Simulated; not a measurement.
# B4Ru: what a guessed cell relaxes into

Where does this trial cell of B4Ru go when cell and atoms are let free?

Method: DFT PBE, scalar-relativistic, plane waves, PAW.

**1. The starting structure**

Symmetry: Im-3m, No. 229, cubic system. Conventional cell: a = 4.385 Å, b = 4.385 Å, c = 4.385 Å, α = 90.00°, β = 90.00°, γ = 90.00°. B (site symmetry -3m) has 2 Ru at 1.90 Å as nearest neighbours. Ru (site symmetry m-3m) is surrounded by 8 B at 1.90 Å.

Structure file:

```cif
data_structure
_symmetry_space_group_name_H-M 'Im-3m'
_symmetry_Int_Tables_number 229
_cell_length_a 4.3847
_cell_length_b 4.3847
_cell_length_c 4.3847
_cell_angle_alpha 90.000
_cell_angle_beta 90.000
_cell_angle_gamma 90.000
_cell_volume 84.30
loop_
_atom_site_label
_atom_site_type_symbol
_atom_site_symmetry_multiplicity
_atom_site_Wyckoff_symbol
_atom_site_fract_x
_atom_site_fract_y
_atom_site_fract_z
_atom_site_occupancy
B1 B 8 c 0.25000 0.25000 0.25000 1
Ru1 Ru 2 a 0.00000 0.00000 0.00000 1
```

The cell is invented: species swapped into a database cell of Hg4Pt (Im-3m, No. 229), with B on the Hg sites and Ru on the Pt sites. Lengths come from tabulated atomic sizes and are only a guess.

**2. The guess as it stands, on a coarse mesh**

File input.yaml:

```yaml
crystal:
  lattice:
    - [-2.19235295, 2.19235295, 2.19235295]
    - [2.19235295, -2.19235295, 2.19235295]
    - [2.19235295, 2.19235295, -2.19235295]
  atoms:
    - { symbol: B, position: [0.5, 0.5, 0.5] }
    - { symbol: B, position: [0.5, 0.0, 0.0] }
    - { symbol: B, position: [0.0, 0.0, 0.5] }
    - { symbol: B, position: [0.0, 0.5, 0.0] }
    - { symbol: Ru, position: [0.0, 0.0, 0.0] }
basis:
  ecutwfc: 420
kpoints:
  mp_grid: { grid: [6, 6, 6] }
hamiltonian:
  xc: pbe
scf:
  occupations: { method: gaussian, width: 0.1 }
  lower_state_search: "off"
output:
  forces: true
  stress: true
  eigenvalues: true
```

Launch:

```sh
dft run input.yaml --threads 1 --pin off --max-ram 2560MiB --backend cpu --events-out ev --progress --plain --runs-dir out
```

Standard output (excerpt; [...] marks lines left out):

```text
Warning: RAYON_NUM_THREADS=1 ignored (pool sized by the plan → 1); use --threads N
[...]
Pseudopotentials: kind: paw
Pseudopotential: B, paw, valence charge 3, recommended cutoff 420 eV (normal), B.paw
Pseudopotential: Ru, paw, valence charge 16, recommended cutoff 420 eV (normal), Ru.paw
Functional definition: PBE
[...]
Crystal: 5 atoms, lattice volume = 42.149 Å³
Basis set: ecut = 420 eV, 791 PW (Γ), exchange–correlation on 54×54×54 points (8 copies of the dense FFT grid, shifted against one another)
Bands: 19, of which v1, the nominal top of the filled ones, is band 14 counted from 1 (13 counted from 0)
Symmetry: 48 space group operations
Space group: Im-3m (ITA 229), of the structure as read, at distance tolerance 3.5e-5 Å
k-points: 16 of 216
[...]
SCF iter   1: F=—  HF=-6495.672852 eV  |F-HF|=—  |Δ(HF+E_count)|=         —  Δρ=1.75e-2  dr2=1.62e-1  ethr=1.77e-3  ⟨swp⟩=6.1  Hψ=1464  notcnv=0
[...]
SCF iter   6: F=-6495.639654 eV  HF=-6495.639654 eV  |F-HF|=9.46e-9  |Δ(HF+E_count)|=   5.11e-8  Δρ=4.91e-6  dr2=1.13e-8  ethr=3.57e-10  ⟨swp⟩=7.0  Hψ=1248  notcnv=0
[...]
SCF converged after 6 iterations
Free energy (F): -6495.639654 eV
[...]
E sigma→0 (E₀):  -6495.636710 eV
Entropy (-TS):   -0.005887 eV (-1.177 meV/atom)
Fermi energy:    15.025260 eV
[...]
--- Forces (eV/Å), atoms counted from 1 ---
  atom   1  B      0.00000000     0.00000000     0.00000000
  atom   2  B     -0.00000000    -0.00000000    -0.00000000
  atom   3  B     -0.00000000     0.00000000    -0.00000000
  atom   4  B      0.00000000     0.00000000     0.00000000
  atom   5  Ru    -0.00000000     0.00000000     0.00000000
[...]
--- Stress (GPa, compression-positive) ---
       73.285165      -0.000000       0.000000
       -0.000000      73.285165      -0.000000
        0.000000       0.000000      73.285165
  P = ⅓ Tr σ = 73.2852 GPa (732.852 kbar)
--- Band table (eV; the first three rows and the last of 16) ---
  k-point 0: bands = ["-59.4732", "-29.7748", "-29.7748", "-29.7748", "0.9510", "7.0160", "7.0160", "7.0160", "10.5710", "10.5710", "11.7620", "11.7620", "11.7620", "12.6717", "12.6717", "12.6717", "21.3422", "21.3422", "21.3422"]
[...]
```

Wall time 0.82 s (1 thread of Arm Neoverse V2, shared host); peak memory 0.28 GiB.

Read-out: pressure 73.3 GPa, largest force 0.00 eV/Å, gap on this mesh none (metal). A cheap, loose relaxation comes first.

**3. Coarse relaxation**

Edit input.yaml of step 2 so:

```diff
@@ -24 +24,6 @@
   eigenvalues: true
+relax:
+  adjacent_minimum: "off"
+  f_tol: 0.04
+  max_steps: 70
+  cell: { stress_tol: 0.4 }
```

Launch:

```sh
dft run input.yaml --threads 1 --pin off --max-ram 2560MiB --backend cpu --events-out ev --progress --plain --runs-dir out
```

Standard output:

```text
Warning: RAYON_NUM_THREADS=1 ignored (pool sized by the plan → 1); use --threads N
Engine: dft, aarch64-unknown-linux-gnu
[... 4 set-up lines as earlier in the session ...]
  parameter kappa = 0.804
  parameter beta = 0.06672455060314922
  exchange = pbe_x(kappa = kappa, mu = beta*pi^2/3)
  correlation = pbe_c(beta = beta)
Crystal: 5 atoms, lattice volume = 42.149 Å³
Basis set: ecut = 420 eV, 791 PW (Γ), exchange–correlation on 54×54×54 points (8 copies of the dense FFT grid, shifted against one another)
Bands: 19, of which v1, the nominal top of the filled ones, is band 14 counted from 1 (13 counted from 0)
[... 2 set-up lines as earlier in the session ...]
k-points: 16 of 216
Non-local potential: B, projectors of the file, l = 0: 2, l = 1: 2, l = 2: 1
Non-local potential: Ru, projectors of the file, l = 0: 3, l = 1: 2, l = 2: 2, l = 3: 1
PAW form: soft (Blöchl's): semilocal exchange-correlation on the pseudo side does not see the compensation charge
PAW one-centre angular grid: B, 110 points (default); XC on 64 Gauss nodes
PAW one-centre angular grid: Ru, 590 points (default); XC on 64 Gauss nodes
Initial density: superposition of atomic densities (neutral atoms: chi_scale 0, normalization atom), corrected by the library's trained network
Initial wavefunctions: pseudopotential atomic-orbital guess
Functional: x = pbe(κ = 0.804, μ = 0.2195149727645171), c = pbe(β = 0.06672455060314922)
SCF iter   1: F=—  HF=-6495.672852 eV  |F-HF|=—  |Δ(HF+E_count)|=         —  Δρ=1.75e-2  dr2=1.62e-1  ethr=1.77e-3  ⟨swp⟩=6.1  Hψ=1464  notcnv=0
preconditioner: auto → none  [insulator: Δε(μ)=0.213 eV  Ē_g=9.715 eV  σ=0.100 eV  W_gap=0.83  n_scr=12 (ndim 8)  ℏωp=25.6 eV  f_vac=0.000  D(μ)=1.42/eV (n_scr^D=12)  ε∞_Penn≈7.9]
SCF iter   2: F=—  HF=-6495.640017 eV  |F-HF|=—  |Δ(HF+E_count)|=   3.28e-2  Δρ=4.77e-3  dr2=4.55e-3  ethr=5.80e-4  ⟨swp⟩=2.0  Hψ=489  notcnv=0  defer=2
SCF iter   3: F=—  HF=-6495.639508 eV  |F-HF|=—  |Δ(HF+E_count)|=   5.09e-4  Δρ=1.70e-3  dr2=3.78e-4  ethr=1.63e-5  ⟨swp⟩=2.3  Hψ=455  notcnv=0  defer=2
SCF iter   4: F=—  HF=-6495.639650 eV  |F-HF|=—  |Δ(HF+E_count)|=   1.43e-4  Δρ=1.72e-4  dr2=5.13e-6  ethr=1.35e-6  ⟨swp⟩=2.4  Hψ=512  notcnv=0  defer=2
SCF iter   5: F=—  HF=-6495.639654 eV  |F-HF|=—  |Δ(HF+E_count)|=   3.46e-6  Δρ=2.79e-5  dr2=3.22e-7  ethr=1.83e-8  ⟨swp⟩=2.0  Hψ=510  notcnv=0  defer=2
SCF iter   6: F=-6495.639654 eV  HF=-6495.639654 eV  |F-HF|=9.46e-9  |Δ(HF+E_count)|=   5.11e-8  Δρ=4.91e-6  dr2=1.13e-8  ethr=3.57e-10  ⟨swp⟩=7.0  Hψ=1248  notcnv=0
SCF 1 converged in 6 iterations: F = -6495.639654 eV  dr2 = 1.13e-8
relax step   1: F+E_penalty+E_count = -6495.63965353 eV  Δ(F+E_penalty+E_count) = +0.000e0 eV  max|allowed force component| = 2.754e-30 eV/Å  Δτ_max = 0.0000 Å  P = +73.285 GPa  Ω = 42.149 Å³  (6 SCF iters, dr2 threshold 1.00e-7 eV, accepted)
Crystal: 5 atoms, lattice volume = 48.619 Å³
Basis set: ecut = 420 eV, 959 PW (Γ), exchange–correlation on 54×54×54 points (8 copies of the dense FFT grid, shifted against one another)
Initial density: handed on by an earlier stage of this run
Initial wavefunctions: those handed on with the density
iter 1 solved again at ethr=8.10e-4 eV; its pass at ethr=3.10e-3 eV (dr2=2.27e-1 eV) is discarded
SCF iter   1: F=—  HF=-6497.446102 eV  |F-HF|=—  |Δ(HF+E_count)|=         —  Δρ=2.10e-2  dr2=2.36e-1  ethr=8.10e-4  ⟨swp⟩=1.0  Hψ=1888  notcnv=0
preconditioner: auto → none  [insulator: Δε(μ)=0.126 eV  Ē_g=8.701 eV  σ=0.100 eV  W_gap=0.56  n_scr=12 (ndim 8)  ℏωp=23.8 eV  f_vac=0.000  D(μ)=2.29/eV (n_scr^D=18)  ε∞_Penn≈8.5]
SCF iter   2: F=—  HF=-6497.404495 eV  |F-HF|=—  |Δ(HF+E_count)|=   4.16e-2  Δρ=7.98e-3  dr2=2.69e-2  ethr=8.10e-4  ⟨swp⟩=2.4  Hψ=472  notcnv=0
SCF iter   3: F=—  HF=-6497.399414 eV  |F-HF|=—  |Δ(HF+E_count)|=   5.08e-3  Δρ=1.29e-3  dr2=9.40e-4  ethr=9.61e-5  ⟨swp⟩=2.4  Hψ=532  notcnv=0
SCF iter   4: F=—  HF=-6497.399366 eV  |F-HF|=—  |Δ(HF+E_count)|=   4.87e-5  Δρ=2.41e-4  dr2=1.01e-5  ethr=3.36e-6  ⟨swp⟩=2.5  Hψ=432  notcnv=0
SCF iter   5: F=—  HF=-6497.399381 eV  |F-HF|=—  |Δ(HF+E_count)|=   1.53e-5  Δρ=2.74e-5  dr2=4.08e-7  ethr=3.62e-8  ⟨swp⟩=2.1  Hψ=481  notcnv=0
SCF iter   6: F=-6497.399381 eV  HF=-6497.399381 eV  |F-HF|=4.38e-10  |Δ(HF+E_count)|=   3.20e-8  Δρ=2.06e-6  dr2=6.08e-10  ethr=1.46e-9  ⟨swp⟩=2.4  Hψ=1152  notcnv=0
SCF 2 converged in 6 iterations: F = -6497.399381 eV  dr2 = 6.08e-10
relax step   2: F+E_penalty+E_count = -6497.39938092 eV  Δ(F+E_penalty+E_count) = -1.760e0 eV  max|allowed force component| = 8.275e-31 eV/Å  Δτ_max = 0.0000 Å  P = +19.830 GPa  Ω = 48.619 Å³  energy of the carried Pulay correction = -1.051e-2 eV  (6 SCF iters, dr2 threshold 5.00e-7 eV, accepted)
Crystal: 5 atoms, lattice volume = 51.549 Å³
iter 1 solved again at ethr=1.71e-4 eV; its pass at ethr=3.10e-3 eV (dr2=4.79e-2 eV) is discarded
SCF iter   1: F=—  HF=-6497.620200 eV  |F-HF|=—  |Δ(HF+E_count)|=         —  Δρ=9.02e-3  dr2=4.96e-2  ethr=1.71e-4  ⟨swp⟩=1.0  Hψ=1781  notcnv=0
preconditioner: auto → none  [insulator: Δε(μ)=0.155 eV  Ē_g=8.274 eV  σ=0.100 eV  W_gap=0.68  n_scr=12 (ndim 8)  ℏωp=23.1 eV  f_vac=0.000  D(μ)=2.24/eV (n_scr^D=18)  ε∞_Penn≈8.8]
SCF iter   2: F=—  HF=-6497.611521 eV  |F-HF|=—  |Δ(HF+E_count)|=   8.68e-3  Δρ=3.13e-3  dr2=4.52e-3  ethr=1.71e-4  ⟨swp⟩=1.9  Hψ=356  notcnv=0
SCF iter   3: F=—  HF=-6497.610553 eV  |F-HF|=—  |Δ(HF+E_count)|=   9.68e-4  Δρ=5.65e-4  dr2=1.88e-4  ethr=1.61e-5  ⟨swp⟩=2.3  Hψ=534  notcnv=0
SCF iter   4: F=—  HF=-6497.610550 eV  |F-HF|=—  |Δ(HF+E_count)|=   3.42e-6  Δρ=9.20e-5  dr2=1.54e-6  ethr=6.70e-7  ⟨swp⟩=2.5  Hψ=434  notcnv=0
iter 5 did not close the SCF: its close was put off for the readings that it lacked (scf_convergence_deferred on its scf_iter line)
SCF iter   5: F=-6497.610551 eV  HF=-6497.610551 eV  |F-HF|=1.65e-8  |Δ(HF+E_count)|=   1.23e-6  Δρ=7.18e-6  dr2=2.52e-8  ethr=5.51e-9  ⟨swp⟩=2.1  Hψ=473  notcnv=0
SCF iter   6: F=-6497.610551 eV  HF=-6497.610551 eV  |F-HF|=5.91e-11  |Δ(HF+E_count)|=   1.40e-9  Δρ=8.65e-7  dr2=1.06e-10  ethr=9.00e-11  ⟨swp⟩=2.0  Hψ=1014  notcnv=0
SCF 3 converged in 6 iterations: F = -6497.610551 eV  dr2 = 1.06e-10
relax step   3: F+E_penalty+E_count = -6497.61055081 eV  Δ(F+E_penalty+E_count) = -2.112e-1 eV  max|allowed force component| = 3.084e-30 eV/Å  Δτ_max = 0.0000 Å  P = +4.422 GPa  Ω = 51.549 Å³  energy of the carried Pulay correction = -1.480e-2 eV  (6 SCF iters, dr2 threshold 5.00e-7 eV, accepted)
[... 13 lines left out ...]
relax step   4: F+E_penalty+E_count = -6497.62283838 eV  Δ(F+E_penalty+E_count) = -1.229e-2 eV  max|allowed force component| = 3.261e-30 eV/Å  Δτ_max = 0.0000 Å  P = +0.424 GPa  Ω = 52.456 Å³  energy of the carried Pulay correction = -1.607e-2 eV  (6 SCF iters, dr2 threshold 5.00e-7 eV, accepted)
[... 13 lines left out ...]
relax step   5: F+E_penalty+E_count = -6497.62283225 eV  Δ(F+E_penalty+E_count) = +6.121e-6 eV  max|allowed force component| = 1.985e-30 eV/Å  Δτ_max = 0.0000 Å  P = +0.002 GPa  Ω = 52.556 Å³  energy of the carried Pulay correction = -1.621e-2 eV  (6 SCF iters, dr2 threshold 4.50e-7 eV, accepted)
[... 12 lines left out ...]
relax step   6: F+E_penalty+E_count = -6497.65878351 eV  Δ(F+E_penalty+E_count) = -3.595e-2 eV  max|allowed force component| = 7.527e-31 eV/Å  Δτ_max = 0.0000 Å  P = +0.745 GPa  Ω = 52.556 Å³  stress off target by 7.45e-1 GPa  SCF on the basis re-selected at this cell (its energy is not comparable with the rows above)  (6 SCF iters)
[... 13 lines left out ...]
relax step   7: F+E_penalty+E_count = -6497.65898563 eV  Δ(F+E_penalty+E_count) = -2.021e-4 eV  max|allowed force component| = 4.694e-30 eV/Å  Δτ_max = 0.0000 Å  P = +0.029 GPa  Ω = 52.733 Å³  energy of the carried Pulay correction = -2.253e-4 eV  (6 SCF iters, dr2 threshold 5.00e-7 eV, accepted)
iter 1 solved again at ethr=7.51e-8 eV; its pass at ethr=3.10e-3 eV (dr2=2.10e-5 eV) is discarded
SCF iter   1: F=—  HF=-6497.659046 eV  |F-HF|=—  |Δ(HF+E_count)|=         —  Δρ=3.19e-6  dr2=8.84e-10  ethr=7.51e-8  ⟨swp⟩=3.1  Hψ=2191  notcnv=0
eigensolver tolerance schedule: the retry pair's looser diagonalisation over-reported the residual by 23775.12 of it (diagonalisation noise at 1.36 of the residual, at the tolerance the schedule requests for it); recorded, not acted on — ethr = c·dr2/N_el stays at c = 1.0e-1
preconditioner: auto → none  [insulator: Δε(μ)=0.166 eV  Ē_g=8.105 eV  σ=0.100 eV  W_gap=0.68  n_scr=12 (ndim 8)  ℏωp=22.9 eV  f_vac=0.000  D(μ)=2.03/eV (n_scr^D=12)  ε∞_Penn≈9.0]
SCF iter   2: F=—  HF=-6497.659050 eV  |F-HF|=—  |Δ(HF+E_count)|=   3.93e-6  Δρ=1.67e-6  dr2=2.28e-10  ethr=3.16e-12  ⟨swp⟩=3.2  Hψ=689  notcnv=0
iter 3 did not close the SCF: its close was put off for the readings that it lacked (scf_convergence_deferred on its scf_iter line)
SCF iter   3: F=-6497.659050 eV  HF=-6497.659050 eV  |F-HF|=7.46e-11  |Δ(HF+E_count)|=  5.91e-10  Δρ=4.95e-7  dr2=1.55e-11  ethr=1.00e-12  ⟨swp⟩=2.5  Hψ=461  notcnv=0
iter 4 did not close the SCF: its close was put off for the readings that it lacked (scf_convergence_deferred on its scf_iter line)
SCF iter   4: F=-6497.659050 eV  HF=-6497.659050 eV  |F-HF|=9.09e-13  |Δ(HF+E_count)|=  7.46e-11  Δρ=4.64e-8  dr2=1.00e-12  ethr=1.00e-12  ⟨swp⟩=1.0  Hψ=304  notcnv=0
iter 5 did not close the SCF: its close was put off for the readings that it lacked (scf_convergence_deferred on its scf_iter line)
SCF iter   5: F=-6497.659050 eV  HF=-6497.659050 eV  |F-HF|=3.64e-12  |Δ(HF+E_count)|=  3.64e-12  Δρ=1.56e-8  dr2=1.01e-13  ethr=1.00e-12  ⟨swp⟩=1.0  Hψ=304  notcnv=0
iter 6 did not close the SCF: its close was put off for the readings that it lacked (scf_convergence_deferred on its scf_iter line)
SCF iter   6: F=-6497.659050 eV  HF=-6497.659050 eV  |F-HF|=0.00e0  |Δ(HF+E_count)|=  3.64e-12  Δρ=6.04e-9  dr2=1.48e-14  ethr=1.00e-12  ⟨swp⟩=1.0  Hψ=304  notcnv=0
SCF iter   7: F=-6497.659050 eV  HF=-6497.659050 eV  |F-HF|=9.09e-13  |Δ(HF+E_count)|=  9.09e-13  Δρ=8.55e-10  dr2=4.08e-16  ethr=1.00e-12  ⟨swp⟩=1.0  Hψ=672  notcnv=0
SCF 8 converged in 7 iterations: F = -6497.659050 eV  dr2 = 4.08e-16
relax step   8: F+E_penalty+E_count = -6497.65905011 eV  Δ(F+E_penalty+E_count) = -6.448e-5 eV  max|allowed force component| = 4.365e-30 eV/Å  Δτ_max = 0.0000 Å  P = +0.030 GPa  Ω = 52.733 Å³  stress off target by 2.96e-2 GPa  SCF on the basis re-selected at this cell (its energy is not comparable with the rows above)  (7 SCF iters)
basis re-selected at this cell: Δ(F+E_penalty+E_count) = -6.448e-5 eV, ΔP = +0.000 GPa vs the last step (what re-selecting the basis moved, of the pressure what is left beyond the Pulay correction that the steps carried, after the strain that the cell walked since its last selection, with what the two solves' SCF thresholds leave and, on support functions, any second-order correction that the steps lacked; it is no measure of the basis error at this ecutwfc). This SCF's stress stands 2.96e-2 GPa from its target on what of the cell is left free (relax.cell.stress_tol is 4.00e-1 GPa) and its largest allowed force component is 4.37e-30 eV/Å (relax.f_tol is 4.00e-2 eV/Å): within both
SCF converged after 7 iterations
Free energy (F): -6497.659050 eV
Harris-Foulkes:  -6497.659050 eV  (|F-HF|=9.09e-13)
Internal energy: -6497.648890 eV  (E = F + TS)
E sigma→0 (E₀):  -6497.653970 eV
Entropy (-TS):   -0.010160 eV (-2.032 meV/atom)
Fermi energy:    11.406748 eV
--- Per-component energies (eV) ---
  E_band       = -208.988428
  E_kinetic    = 687.345513
  E_local      = -2372.988597  (includes V_loc(G=0)·N_el)
  E_nonlocal   = 389.607789
  E_hartree    = 850.784082
  E_xc         = -313.263063
  E_vxc        = -384.371020  (∫ρ·V_xc dr)
  E_paw        = -3773.482339  (= ΣΔE_a)
  E_vpaw       = -230.150111  (= ΣTr[D̂ρ^β])
  E_aug_tail   = -0.000164  (compensation charges beyond the density's cutoff)
  E_ewald      = -1965.652111
  E_smearing   = -0.010160  (= −TS)
  E_closure    = -0.000000  (closes the sum)
  Σ components = -6497.659050   (vs F -6497.659050, Δ=0.00e0)
--- Forces (eV/Å), atoms counted from 1 ---
  atom   1  B      0.00000000     0.00000000     0.00000000
  atom   2  B      0.00000000    -0.00000000    -0.00000000
  atom   3  B      0.00000000     0.00000000    -0.00000000
  atom   4  B      0.00000000    -0.00000000     0.00000000
  atom   5  Ru    -0.00000000     0.00000000     0.00000000
  max |Σ_I F_I| component: 1.84e-30 eV/Å
--- Stress (GPa, compression-positive) ---
        0.029623      -0.000000      -0.000000
       -0.000000       0.029623       0.000000
        0.000000       0.000000       0.029623
  P = ⅓ Tr σ = 0.0296 GPa (0.296 kbar)
--- Band table (eV; the first three rows and the last of 16) ---
  k-point 0: bands = ["-62.8035", "-32.9091", "-32.9091", "-32.9091", "-1.1065", "4.3635", "4.3635", "4.3635", "7.8186", "7.8186", "8.9568", "8.9568", "8.9568", "8.9641", "8.9641", "8.9641", "15.4836", "15.4836", "15.4836"]
  k-point 1: bands = ["-62.8036", "-32.9089", "-32.9085", "-32.9085", "-0.7659", "4.0541", "4.0607", "4.5332", "7.0998", "7.4151", "7.7665", "8.4876", "8.7768", "9.7234", "9.7359", "10.2203", "15.3056", "15.3563", "15.3977"]
  k-point 2: bands = ["-62.8037", "-32.9085", "-32.9075", "-32.9075", "0.1994", "3.2066", "3.5788", "5.0220", "5.8511", "6.7432", "7.0777", "7.4280", "8.3864", "10.9941", "11.4485", "11.7843", "14.3496", "15.0200", "15.1639"]
  k-point 15: bands = ["-62.8041", "-32.9051", "-32.9051", "-32.9051", "3.8389", "3.8389", "4.3103", "4.3103", "4.3103", "4.8545", "5.0874", "5.0874", "5.0874", "11.9206", "11.9206", "14.0048", "15.1754", "15.1754", "15.1754"]
--- Relaxed structure (6 steps of the walk, 6 accepted, 2 SCFs on fresh bases) ---
  F+E_penalty+E_count = -6497.65905011 eV   max|allowed force component| = 4.365e-30 eV/Å   (the final SCF, on the basis selected at the relaxed cell)
  cell:  # Å, volume = 52.7332 Å³
    - [-2.3623350469920603, 2.3623350469920603, 2.3623350469920603]
    - [2.3623350469920603, -2.3623350469920603, 2.3623350469920603]
    - [2.3623350469920603, 2.3623350469920603, -2.3623350469920603]
  atoms:
    - { symbol: B, position: [0.5, 0.5, 0.5] }
    - { symbol: B, position: [0.5, 0.0, 0.0] }
    - { symbol: B, position: [0.0, 0.0, 0.5] }
    - { symbol: B, position: [0.0, 0.5, 0.0] }
    - { symbol: Ru, position: [-1.0248889297007816e-35, 1.3268651322019708e-35, -1.5556349825810422e-36] }
```

It took 7 s on 1 thread of Arm Neoverse V2, shared host; peak memory 0.31 GiB.

Step by step:

```csv
step,E - E(step 1) (eV/cell),largest force component (eV/Å),pressure (GPa),volume (Å³)
1,0.0000,0.0000,73.29,42.15
2,-1.7597,0.0000,19.83,48.62
3,-1.9709,0.0000,4.42,51.55
4,-1.9832,0.0000,0.42,52.46
5,-1.9832,0.0000,0.00,52.56
6,-2.0191,0.0000,0.74,52.56
7,-2.0193,0.0000,0.03,52.73
8,-2.0194,0.0000,0.03,52.73
```

Step 1 is the start. Steps 6, 8 each repeat the geometry before them on a plane-wave basis chosen anew, so the energy can jump there without any move.

Lengths and angles in the start's conventional setting:

|  | before | after | change |
| --- | --- | --- | --- |
| a (Å) | 4.385 | 4.725 | +7.8 % |
| b (Å) | 4.385 | 4.725 | +7.8 % |
| c (Å) | 4.385 | 4.725 | +7.8 % |
| volume (Å³/atom) | 8.43 | 10.55 | +25.1 % |
| shortest distance (Å) | 1.899 | 2.046 | +7.8 % |
| space group (0.01 Å) | Im-3m | Im-3m | same |

The run keeps the 48 symmetry operations of the start, so it could not have lowered the symmetry.

**4. Spin check on a coarse mesh**

File input.yaml:

```yaml
crystal:
  lattice:
    - [-2.362335047, 2.362335047, 2.362335047]
    - [2.362335047, -2.362335047, 2.362335047]
    - [2.362335047, 2.362335047, -2.362335047]
  atoms:
    - { symbol: B, position: [0.5, 0.5, 0.5] }
    - { symbol: B, position: [0.5, 0.0, 0.0] }
    - { symbol: B, position: [0.0, 0.0, 0.5] }
    - { symbol: B, position: [0.0, 0.5, 0.0] }
    - { symbol: Ru, position: [0.0, 0.0, 0.0], spin: 1.0 }
basis:
  ecutwfc: 420
kpoints:
  mp_grid: { grid: [6, 6, 6] }
hamiltonian:
  xc: pbe
scf:
  occupations: { method: gaussian, width: 0.1 }
  lower_state_search: "off"
output:
  forces: true
  stress: true
  eigenvalues: true
  populations: true
magnetization:
  spin_polarized: true
```

Launch:

```sh
dft run input.yaml --threads 1 --pin off --max-ram 2560MiB --backend cpu --events-out ev --progress --plain --runs-dir out
```

Standard output (excerpt; [...] marks lines left out):

```text
[...]
SCF converged after 14 iterations
Magnetization: 0.0000 μB (14.0000 up, 14.0000 down)
Absolute magnetization: 0.0000 μB (∫|ρ↑−ρ↓|, with the PAW one-centre terms)
Spin contamination: 0.0000 ħ² per cell (⟨S²⟩ above its minimum at these occupations)
Per-site moments (μB) at R_I (Å): [(2.3168547741061265e-7, 0.8439098922178262), (2.3168547743600572e-7, 0.8439098922178262), (2.316854775002132e-7, 0.8439098922178262), (2.316854775863802e-7, 0.8439098922178262), (-1.598215652291469e-7, 0.8439098922178262)]
Free energy (F): -6497.659050 eV
[...]
E sigma→0 (E₀):  -6497.653970 eV
Entropy (-TS):   -0.010160 eV (-2.032 meV/atom)
Fermi energy:    11.406747 eV
[...]
--- Forces (eV/Å), atoms counted from 1 ---
  atom   1  B     -0.00000000     0.00000000     0.00000000
  atom   2  B      0.00000000    -0.00000000    -0.00000000
  atom   3  B      0.00000000     0.00000000    -0.00000000
  atom   4  B      0.00000000    -0.00000000     0.00000000
  atom   5  Ru    -0.00000000     0.00000000    -0.00000000
[...]
--- Stress (GPa, compression-positive) ---
        0.029620      -0.000000       0.000000
        0.000000       0.029620       0.000000
        0.000000      -0.000000       0.029620
  P = ⅓ Tr σ = 0.0296 GPa (0.296 kbar)
--- Band table (eV; the first three rows and the last of 32) ---
  k-point 0 ↑: bands = ["-62.8035", "-32.9091", "-32.9091", "-32.9091", "-1.1065", "4.3635", "4.3635", "4.3635", "7.8186", "7.8186", "8.9568", "8.9568", "8.9568", "8.9641", "8.9641", "8.9641", "15.4836", "15.4836", "15.4836", "17.1407"]
[...]
--- Löwdin populations: 5 sites ---
  site symbol       q [e]    m [muB]
     0      B      3.1258     0.0000
     1      B      3.1258     0.0000
     2      B      3.1258     0.0000
     3      B      3.1258     0.0000
     4     Ru     15.4169    -0.0000
  spilling = 0.002846 (of n_electrons = 28.000000)
```

Wall time 2.8 s (1 thread of Arm Neoverse V2, shared host); peak memory 0.3 GiB.

Per atom:

| atom | Löwdin electrons |
| --- | --- |
| B1 | 3.13 |
| B2 | 3.13 |
| B3 | 3.13 |
| B4 | 3.13 |
| Ru5 | 15.42 |

The same cell is solved with trial moments on Ru. The largest site moment that stays is 0.00 μB and the cell's total 0.00 μB. The workflow keeps spin only above 0.25 μB on a site, so the next run goes without spin.

(Part 1 of 2 ends here.)
